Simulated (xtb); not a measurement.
# InHCl2O (SMILES [OH][In]([Cl])[Cl]): an attempt with xtb

Wanted: ionisation and attachment energies of InHCl2O.

Program for the calculation: xtb 6.7.1.

5 further runs of the same task are left out: 1 that didn't finish, 4 set aside as unsound or not needed.

## (1) Starting point

InHCl2O: 5 atoms, total charge 0, spin state singlet. As SMILES, `[OH][In]([Cl])[Cl]`. Geometry: a GFN2-xTB relaxation, a rough one for these elements and not checked as a minimum.

Bond lengths: In1–Cl2 2.276 Å, In1–Cl3 2.297 Å, In1–O4 1.951 Å, O4–H5 0.958 Å. Angles: Cl2–In1–Cl3 126.9°, Cl2–In1–O4 118.0°, Cl3–In1–O4 115.1°, In1–O4–H5 112.4°.

## (2) The job

File detailed.inp:

```
$gbsa
   gbsagrid=tight
$scc
   maxiterations=500
$end
```

File mol.xyz:

```xyz
5
start
In     0.35056000     0.32460000    -0.07797000
Cl     2.60132000     0.47157000    -0.38293000
Cl    -1.15292000     2.06138000    -0.05184000
Zz    -0.42436000    -1.44480000     0.19691000
H     -1.37460000    -1.41276000     0.31583000
```

Launch:

```sh
$ xtb mol.xyz --vomega --norestart -I detailed.inp --alpb acetonitrile --parallel 1 | tee xtb.out
```

The log of the run:

```text
* xtb version 6.7.1
########################################################################
[ERROR] Program stopped due to fatal error
-2- reading geometry input 'mol.xyz' failed
-1- Error: Cannot map symbol to atomic number
 --> mol.xyz:6:1-2
  |
6 | Zz    -0.42436000    -1.44480000     0.19691000
  | ^^ unknown element
  |
########################################################################
```

Standard error:

```text
ERROR STOP
Error termination. Backtrace:
abnormal termination of xtb
```

Wall time 0.042 s (1 thread of Intel Xeon 6975P-C (Granite Rapids), shared host).

## (3) Reading the log

The input was rejected.

The log says `| ^^ unknown element`. Cause: the input names an element that the program doesn't know.
